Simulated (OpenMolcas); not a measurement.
# GeH4 (germane): a chain of runs

We compute a series of 9 runs (HF/cc-pVTZ, CASSCF(8,8)/cc-pVTZ, DMRG(8,8)/cc-pVTZ) of GeH4 (germane). 

The results are computed with OpenMolcas 26.06.

## Step 1: The system as given

The species is GeH4 (5 atoms), meant as a singlet with charge 0. As SMILES, `[GeH4]`. Geometry: relaxed at PBE0-D4/def2-TZVP.

Bond lengths: Ge1–H2 1.534 Å, Ge1–H3 1.534 Å, Ge1–H4 1.534 Å, Ge1–H5 1.534 Å. Angles: H2–Ge1–H3 109.5°, H2–Ge1–H4 109.5°, H2–Ge1–H5 109.5°, H3–Ge1–H4 109.5°, H3–Ge1–H5 109.5°, H4–Ge1–H5 109.5°.

## Step 2: The energy at HF/cc-pVTZ (RICD fitting) (run 1)

Contents of step1.inp:

```
&gateway
coord
5
bohr
Ge     0.00018897     0.00018897     0.00000000
H      2.16959456    -1.42919987     1.28614760
H     -2.34099272    -0.05669178     1.70869036
H     -0.62209784    -1.26441575    -2.53336684
H      0.79330703     2.75030740    -0.46128215
basis=cc-pVTZ
group=NoSym
ricd
&seward
&scf
prorbitals=1 1
```

Command:

```sh
export MOLCAS_MEM=1860
pymolcas step1.inp > step1.log
```

Output:

```text
--- Start Module: gateway ---
[...]
--- Stop Module: gateway /rc=_RC_ALL_IS_WELL_ ---
[...]
--- Start Module: seward ---
[...]
      Basis functions           99
--- Stop Module: seward /rc=_RC_ALL_IS_WELL_ ---
[...]
--- Start Module: scf ---
[...]
       Convergence after   9 Iterations
[...]
::    Total SCF energy                              -2077.7180034608
[...]
      Total spin, S                                     0.0000000000
[...]
      Total electronic charge=   36.000000
      Total            charge=   -0.000000
[...]
      Dipole Moment (debye):
      Origin of the operator (angstrom)=    0.0001    0.0001    0.0000
                   X=  5.6207E-04               Y=  3.8653E-04               Z= -6.7474E-05           Total=  6.8548E-04
      Quadrupole Moment (debye*angstrom):
[...]
--- Stop Module: scf /rc=_RC_ALL_IS_WELL_ ---
[...]
```

It took 5.4 s on 1 thread of Arm Neoverse V1, shared host; peak memory 0.12 GiB.

## Step 3: A single-point energy at CASSCF(8,8)/cc-pVTZ (RICD fitting) (run 2)

Contents of step2.input:

```
>>> EXPORT MOLCAS_PRINT=2

&gateway
 coord
 5
 bohr
 Ge     0.00018897     0.00018897     0.00000000
 H      2.16959456    -1.42919987     1.28614760
 H     -2.34099272    -0.05669178     1.70869036
 H     -0.62209784    -1.26441575    -2.53336684
 H      0.79330703     2.75030740    -0.46128215
 basis
 cc-pVTZ
 group
 NoSym
 ricd

&seward

&rasscf
 fileorb
 $CurrDir/step1.ScfOrb
 spin
 1
 nactel
 8 0 0
 inactive
 14
 ras2
 8
 orblisting
 Nothing
 orbappear
 Compact
```

Command:

```sh
export MOLCAS_MEM=1860
pymolcas step2.input > step2.log
```

Output:

```text
--- Start Module: gateway ---
[...]
--- Stop Module: gateway /rc=_RC_ALL_IS_WELL_ ---
[...]
--- Start Module: seward ---
[...]
      Basis functions           99
--- Stop Module: seward /rc=_RC_ALL_IS_WELL_ ---
[...]
--- Start Module: rasscf ---
[...]
      Number of active orbitals                  8
[...]
      Spin quantum number                      0.0
[...]
      Active orbitals                            8
[...]
      Number of CSFs                          1764
[...]
      Number of root(s) required                 1
[...]
      Convergence after 15 iterations
[...]
      printout of CI-coefficients larger than  0.05 for root  1
      energy=   -2077.776310
      conf/sym  11111111     Coeff  Weight
             1  22220000  -0.97751 0.95552
      Natural orbitals and occupation numbers for root  1
      sym 1:   1.986577   1.974316   1.974321   1.974319   0.019483   0.019481   0.019477   0.032025
      ************************************************************************************************************************
      *                                                    Final results                                                     *
[...]
::    RASSCF root number  1 Total energy:  -2077.77630960
[...]
      Total electronic charge=   36.000000
      Total            charge=   -0.000000
[...]
      Dipole Moment (debye):
      Origin of the operator (angstrom)=    0.0001    0.0001    0.0000
                   X=  4.6683E-04               Y=  3.0880E-04               Z= -4.5504E-05           Total=  5.6157E-04
      Quadrupole Moment (debye*angstrom):
[...]
--- Stop Module: rasscf /rc=_RC_ALL_IS_WELL_ ---
[...]
```

It took 9.3 s on 1 thread of Arm Neoverse V1, shared host; peak memory 0.12 GiB.

Runs 3 to 7 aren't shown in full; the table further down has their settings and results.

## Step 4: The energy at DMRG(8,8)/cc-pVTZ (RICD fitting, bond dimension 64) (run 8)

Contents of step8.input:

```
* GeH4 DMRG-SCF
&GATEWAY
Coord
5
bohr
Ge     0.00018897     0.00018897     0.00000000
H      2.16959456    -1.42919987     1.28614760
H     -2.34099272    -0.05669178     1.70869036
H     -0.62209784    -1.26441575    -2.53336684
H      0.79330703     2.75030740    -0.46128215
Basis=cc-pVTZ
Group=NoSym
RICD
&SEWARD
&RASSCF
FileOrb=$CurrDir/step2.RasOrb
Spin=1
Nactel=8 0 0
Inactive=14
Ras2=8
OrbListing=Nothing
OrbAppear=Compact
DMRG
RGInput
nsweeps = 6
max_bond_dimension = 64
EndRG
```

Command:

```sh
export MOLCAS_MEM=1860
pymolcas step8.input > step8.log
```

Output:

```text
--- Start Module: gateway ---
[...]
--- Stop Module: gateway /rc=_RC_ALL_IS_WELL_ ---
[...]
--- Start Module: seward ---
[...]
      Basis functions           99
--- Stop Module: seward /rc=_RC_ALL_IS_WELL_ ---
[...]
--- Start Module: rasscf ---
[...]
      Number of active orbitals                  8
[...]
      Spin quantum number                      0.0
[...]
      Active orbitals                            8
[...]
      Jacobi-Davidson threshold                   0.100E-10
[...]
      Number of root(s) required                 1
[...]
      Convergence after  4 iterations
[...]
      Natural orbitals and occupation numbers for root  1
      sym 1:   1.986585   1.974333   1.974337   1.974335   0.019470   0.019469   0.019465   0.032007
      ************************************************************************************************************************
      *                                                    Final results                                                     *
[...]
::    RASSCF root number  1 Total energy:  -2077.77630237
[...]
      Total electronic charge=   36.000000
      Total            charge=   -0.000000
[...]
      Dipole Moment (debye):
      Origin of the operator (angstrom)=    0.0001    0.0001    0.0000
                   X=  4.6936E-04               Y=  3.1117E-04               Z= -4.6348E-05           Total=  5.6505E-04
      Quadrupole Moment (debye*angstrom):
[...]
--- Stop Module: rasscf /rc=_RC_ALL_IS_WELL_ ---
[...]
```

It took 21 s on 1 thread of Arm Neoverse V1, shared host; peak memory 0.12 GiB.

## Step 5: The energy at DMRG(8,8)/cc-pVTZ (RICD fitting, bond dimension 128) (run 9)

Contents of step9.inp:

```
&GATEWAY
 Coord
 5
 bohr
 Ge     0.00018897     0.00018897     0.00000000
 H      2.16959456    -1.42919987     1.28614760
 H     -2.34099272    -0.05669178     1.70869036
 H     -0.62209784    -1.26441575    -2.53336684
 H      0.79330703     2.75030740    -0.46128215
 Basis = cc-pVTZ
 Group = NoSym
 RICD

&SEWARD

&RASSCF
 FileOrb = $CurrDir/step2.RasOrb
 Spin = 1
 Nactel = 8 0 0
 Inactive = 14
 Ras2 = 8
 OrbListing = Nothing
 OrbAppear = Compact
 DMRG
 RGInput
 nsweeps = 6
 max_bond_dimension = 128
 EndRG
```

Command:

```sh
export MOLCAS_MEM=1860
pymolcas step9.inp > step9.log
```

Output:

```text
--- Start Module: gateway ---
[...]
--- Stop Module: gateway /rc=_RC_ALL_IS_WELL_ ---
[...]
--- Start Module: seward ---
[...]
      Basis functions           99
--- Stop Module: seward /rc=_RC_ALL_IS_WELL_ ---
[...]
--- Start Module: rasscf ---
[...]
      Number of active orbitals                  8
[...]
      Spin quantum number                      0.0
[...]
      Active orbitals                            8
[...]
      Jacobi-Davidson threshold                   0.100E-10
[...]
      Number of root(s) required                 1
[...]
      Convergence after  4 iterations
[...]
      Natural orbitals and occupation numbers for root  1
      sym 1:   1.986577   1.974316   1.974321   1.974319   0.019484   0.019482   0.019478   0.032025
      ************************************************************************************************************************
      *                                                    Final results                                                     *
[...]
::    RASSCF root number  1 Total energy:  -2077.77630960
[...]
      Total electronic charge=   36.000000
      Total            charge=   -0.000000
[...]
      Dipole Moment (debye):
      Origin of the operator (angstrom)=    0.0001    0.0001    0.0000
                   X=  4.6760E-04               Y=  3.0803E-04               Z= -4.6473E-05           Total=  5.6187E-04
      Quadrupole Moment (debye*angstrom):
[...]
--- Stop Module: rasscf /rc=_RC_ALL_IS_WELL_ ---
[...]
```

It took 20 s on 1 thread of Arm Neoverse V1, shared host; peak memory 0.12 GiB.

## Step 6: Overview of the runs

```csv
run,level,active rule,inactive,number of roots,energy (Eh),dipole moment (D) of the reference,wall time
1,HF/cc-pVTZ (RICD fitting),–,–,–,-2077.718003,0.00,5.4 s
2,"CASSCF(8,8)/cc-pVTZ (RICD fitting)",frontier window,14,1,-2077.776310,0.00,9.3 s
3,"DMRG(8,8)/cc-pVTZ (RICD fitting, bond dimension 2)",frontier window,14,1,-2077.752393,0.04,42 s
4,"DMRG(8,8)/cc-pVTZ (RICD fitting, bond dimension 4)",frontier window,14,1,-2077.764909,0.02,61 s
5,"DMRG(8,8)/cc-pVTZ (RICD fitting, bond dimension 8)",frontier window,14,1,-2077.773676,0.01,24 s
6,"DMRG(8,8)/cc-pVTZ (RICD fitting, bond dimension 16)",frontier window,14,1,-2077.775327,0.00,23 s
7,"DMRG(8,8)/cc-pVTZ (RICD fitting, bond dimension 32)",frontier window,14,1,-2077.776214,0.00,19 s
8,"DMRG(8,8)/cc-pVTZ (RICD fitting, bond dimension 64)",frontier window,14,1,-2077.776302,0.00,21 s
9,"DMRG(8,8)/cc-pVTZ (RICD fitting, bond dimension 128)",frontier window,14,1,-2077.776310,0.00,20 s
```

Convergence of the total energy of singlet GeH4 with the bond dimension, against the last point:

```csv
bond dimension,from the last (mEh),wall time
2,+23.917,42 s
4,+11.400,61 s
8,+2.634,24 s
16,+0.982,23 s
32,+0.096,19 s
64,+0.007,21 s
128,+0.000,20 s
```

Convergence of the dipole moment (CASSCF density) of singlet GeH4 with the bond dimension, against the last point:

```csv
bond dimension,from the last (D),wall time
2,+0.0410,42 s
4,+0.0151,61 s
8,+0.0072,24 s
16,+0.0014,23 s
32,+0.0000,19 s
64,+0.0000,21 s
128,+0.0000,20 s
```

## Step 7: Summary of results

```
                                                quantity           value
                  run 9, DMRG(8,8)/cc-pVTZ: total energy  -2077.77631 Eh
run 9, DMRG(8,8)/cc-pVTZ: dipole moment (CASSCF density)          0.00 D
```

For the total energy of singlet GeH4 to stay within 10 mEh of the last point, 8 is the least that serves (24 s against 20 s). For the total energy of singlet GeH4 to stay within 2 mEh of the last point, 16 is the least that serves (23 s against 20 s). Below the HF energy at the same shape and in the same basis (cc-pVTZ): CASSCF(8,8) -58.3 mEh; DMRG(8,8) -58.3 mEh. Active-space methods hold only the correlation inside their space unless a perturbation or CI step follows. All runs together took 3.7 min, the longest 61 s.
